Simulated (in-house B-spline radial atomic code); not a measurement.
# Cf: a fraction of an electron removed from 5f, part 2 of 2

Aim: the energy of Cf as a fraction of an electron is removed from 5f, to see how far it bends away from a straight line.

Calculated with an in-house B-spline radial atomic code; scalar-relativistic (X2C) r2SCAN, spin-polarised. Aim: the energy of Cf as a fraction of an electron is removed from 5f, to see how far it bends away from a straight line. Earlier steps stand in the parts before.

## Step 10: 0.8 electron removed from 5f

Input settings:

```ini
Z = 98
electrons = 97.2
configuration = [Rn] 5f9.2 7s2
hamiltonian = x2c
method = r2scan
spin_polarised = True
nucleus = fermi
rms_radius = 5.843482606682491
mass_number = 251
atomic_mass = 251.079587171
speed_of_light = 137.035999084
```

Main fields:

```text
{
  "status": "converged",
  "iterations": 11,
  "energy [hartree]": {"total": -32955.5876742, "kinetic": 41894.0723515, "nuclear": -86501.3215076, "coulomb": 12199.1946539, "xc": -547.533171981},
  "orbitals [hartree, bohr; first row names the columns]": [
    ["name", "occ", "eps", "<r>"],
    ["1s up", 1.0, -4959.7927, 0.011417],
    ["1s down", 1.0, -4959.7928, 0.011417],
    ["2s up", 1.0, -951.64109, 0.050881],
    ["2s down", 1.0, -951.64117, 0.050881],
    ["2p up", 3.0, -779.89481, 0.048402],
    ["2p down", 3.0, -779.89458, 0.048402],
    ["3s up", 1.0, -246.00573, 0.13349],
    ["3s down", 1.0, -245.97147, 0.13349],
    ["3p up", 3.0, -198.66198, 0.13859],
    ["3p down", 3.0, -198.62607, 0.13858],
    ["3d up", 5.0, -158.0326, 0.12777],
    ["3d down", 5.0, -158.0049, 0.12776],
    ["4s up", 1.0, -65.535238, 0.28863],
    ["4s down", 1.0, -65.520061, 0.2887],
    ["4p up", 3.0, -49.953628, 0.31184],
    ["4p down", 3.0, -49.944162, 0.31189],
    ["4d up", 5.0, -34.591731, 0.32457],
    ["4d down", 5.0, -34.579875, 0.32459],
    ["5s up", 1.0, -15.281001, 0.59296],
    ["5s down", 1.0, -15.18837, 0.59125],
    ["5p up", 3.0, -10.326068, 0.6662],
    ["5p down", 3.0, -10.199303, 0.66412],
    ["4f up", 7.0, -19.390333, 0.31607],
    ["4f down", 7.0, -19.362939, 0.31604],
    ["5d up", 5.0, -5.1627977, 0.77452],
    ["5d down", 5.0, -5.0104151, 0.77296],
    ["6s up", 1.0, -2.4869162, 1.2949],
    ["6s down", 1.0, -2.3723024, 1.3108],
    ["6p up", 3.0, -1.2784244, 1.6032],
    ["6p down", 3.0, -1.203816, 1.6333],
    ["5f up", 7.0, -0.55887394, 1.1327],
    ["5f down", 2.2, -0.41927941, 1.1749],
    ["7s up", 1.0, -0.3478688, 3.4849],
    ["7s down", 1.0, -0.33622976, 3.5764]
  ],
  "sum_r [bohr^k]": {"-1": 936.9358, "1": 55.71286, "2": 78.82364},
  "energy_minus_base [hartree]": 0.198021763
}
```

It took 0.47 s on 1 thread, shared host.

## Step 11: 0.95 electron removed from 5f

The settings differ from step 10 so:

```diff
@@ -1,4 +1,4 @@
 Z = 98
-electrons = 97.2
-configuration = [Rn] 5f9.2 7s2
+electrons = 97.05
+configuration = [Rn] 5f9.05 7s2
 hamiltonian = x2c
```

Main fields:

```text
{
  "status": "converged",
  "iterations": 10,
  "energy [hartree]": {"total": -32955.5196523, "kinetic": 41894.1203897, "nuclear": -86493.8841159, "coulomb": 12191.7014466, "xc": -547.457372739},
  "orbitals [hartree, bohr; first row names the columns]": [
    ["name", "occ", "eps", "<r>"],
    ["1s up", 1.0, -4959.8695, 0.011417],
    ["1s down", 1.0, -4959.8696, 0.011417],
    ["2s up", 1.0, -951.7197, 0.050881],
    ["2s down", 1.0, -951.71978, 0.050881],
    ["2p up", 3.0, -779.97336, 0.048402],
    ["2p down", 3.0, -779.97311, 0.048402],
    ["3s up", 1.0, -246.08662, 0.13349],
    ["3s down", 1.0, -246.05104, 0.13349],
    ["3p up", 3.0, -198.74291, 0.13859],
    ["3p down", 3.0, -198.70561, 0.13858],
    ["3d up", 5.0, -158.11337, 0.12777],
    ["3d down", 5.0, -158.08459, 0.12776],
    ["4s up", 1.0, -65.615651, 0.28863],
    ["4s down", 1.0, -65.59989, 0.2887],
    ["4p up", 3.0, -50.033889, 0.31183],
    ["4p down", 3.0, -50.024054, 0.31189],
    ["4d up", 5.0, -34.672046, 0.32457],
    ["4d down", 5.0, -34.659721, 0.32459],
    ["5s up", 1.0, -15.362394, 0.59296],
    ["5s down", 1.0, -15.266116, 0.59119],
    ["5p up", 3.0, -10.407362, 0.66616],
    ["5p down", 3.0, -10.275687, 0.664],
    ["4f up", 7.0, -19.471085, 0.31607],
    ["4f down", 7.0, -19.442618, 0.31604],
    ["5d up", 5.0, -5.2431956, 0.77427],
    ["5d down", 5.0, -5.0850055, 0.77266],
    ["6s up", 1.0, -2.558013, 1.2925],
    ["6s down", 1.0, -2.4394345, 1.3088],
    ["6p up", 3.0, -1.3431815, 1.5966],
    ["6p down", 3.0, -1.2659115, 1.6272],
    ["5f up", 7.0, -0.63334307, 1.1251],
    ["5f down", 2.05, -0.48795785, 1.1657],
    ["7s up", 1.0, -0.38842128, 3.4181],
    ["7s down", 1.0, -0.37581411, 3.5067]
  ],
  "sum_r [bohr^k]": {"-1": 936.8601, "1": 55.28229, "2": 77.02863},
  "energy_minus_base [hartree]": 0.266043611
}
```

It took 0.47 s on 1 thread, shared host.

## Step 12: 1 electron removed from 5f

The settings differ from step 11 so:

```diff
@@ -1,4 +1,4 @@
 Z = 98
-electrons = 97.05
-configuration = [Rn] 5f9.05 7s2
+electrons = 97.0
+configuration = [Rn] 5f9 7s2
 hamiltonian = x2c
```

Main fields:

```text
{
  "status": "converged",
  "iterations": 10,
  "energy [hartree]": {"total": -32955.4946738, "kinetic": 41894.1347383, "nuclear": -86491.362422, "coulomb": 12189.1646288, "xc": -547.431618823},
  "orbitals [hartree, bohr; first row names the columns]": [
    ["name", "occ", "eps", "<r>"],
    ["1s up", 1.0, -4959.8956, 0.011417],
    ["1s down", 1.0, -4959.8956, 0.011417],
    ["2s up", 1.0, -951.74636, 0.050881],
    ["2s down", 1.0, -951.74643, 0.050881],
    ["2p up", 3.0, -779.99999, 0.048402],
    ["2p down", 3.0, -779.99974, 0.048402],
    ["3s up", 1.0, -246.11405, 0.13349],
    ["3s down", 1.0, -246.07802, 0.13349],
    ["3p up", 3.0, -198.77035, 0.13859],
    ["3p down", 3.0, -198.73258, 0.13858],
    ["3d up", 5.0, -158.14075, 0.12777],
    ["3d down", 5.0, -158.11161, 0.12776],
    ["4s up", 1.0, -65.642912, 0.28863],
    ["4s down", 1.0, -65.626954, 0.2887],
    ["4p up", 3.0, -50.061098, 0.31183],
    ["4p down", 3.0, -50.051137, 0.31189],
    ["4d up", 5.0, -34.699272, 0.32457],
    ["4d down", 5.0, -34.686788, 0.32459],
    ["5s up", 1.0, -15.389969, 0.59296],
    ["5s down", 1.0, -15.292461, 0.59116],
    ["5p up", 3.0, -10.434896, 0.66614],
    ["5p down", 3.0, -10.301567, 0.66396],
    ["4f up", 7.0, -19.49846, 0.31607],
    ["4f down", 7.0, -19.46963, 0.31604],
    ["5d up", 5.0, -5.2704142, 0.77418],
    ["5d down", 5.0, -5.1102685, 0.77256],
    ["6s up", 1.0, -2.5820409, 1.2917],
    ["6s down", 1.0, -2.4621332, 1.3082],
    ["6p up", 3.0, -1.3650623, 1.5945],
    ["6p down", 3.0, -1.2868998, 1.6252],
    ["5f up", 7.0, -0.65855276, 1.1226],
    ["5f down", 2.0, -0.51121616, 1.1627],
    ["7s up", 1.0, -0.4021671, 3.397],
    ["7s down", 1.0, -0.38923042, 3.4846]
  ],
  "sum_r [bohr^k]": {"-1": 936.8345, "1": 55.14235, "2": 76.46099},
  "energy_minus_base [hartree]": 0.291022191
}
```

Run time: 0.47 s. Hardware: 1 thread, shared host.

## Step 13: Energy against the fraction

What follows sums up all 2 parts.

| fraction | energy change (eV) | less the straight line (eV) | level 5f down (eV) | sum of <r²> (bohr²) |
| --- | --- | --- | --- | --- |
| 0 | 0.0000 | 0.0000 | -2.342 | 92.027 |
| 0.11 | 0.3200 | -0.5511 | -3.483 | 89.683 |
| 0.16 | 0.5074 | -0.7597 | -4.014 | 88.692 |
| 0.34 | 1.4062 | -1.2863 | -5.988 | 85.450 |
| 0.43 | 1.9908 | -1.4144 | -7.009 | 83.989 |
| 0.5 | 2.5097 | -1.4499 | -7.817 | 82.916 |
| 0.58 | 3.1724 | -1.4207 | -8.755 | 81.749 |
| 0.7 | 4.3087 | -1.2347 | -10.189 | 80.106 |
| 0.8 | 5.3884 | -0.9468 | -11.409 | 78.824 |
| 0.95 | 7.2394 | -0.2837 | -13.278 | 77.029 |
| 1 | 7.9191 | 0.0000 | -13.911 | 76.461 |

What this shows: From fraction 0 to 1 the energy changes by 7.919 eV. It sags under the straight line by up to 1.45 eV (at 0.5); exact theory is straight between whole electron numbers, so this convex bend is an error (delocalisation) that favours fractional charges. Slater's transition state, the slope from the orbital energy at fraction 0.5 (Janak's theorem), gives 7.817 eV for the whole step.
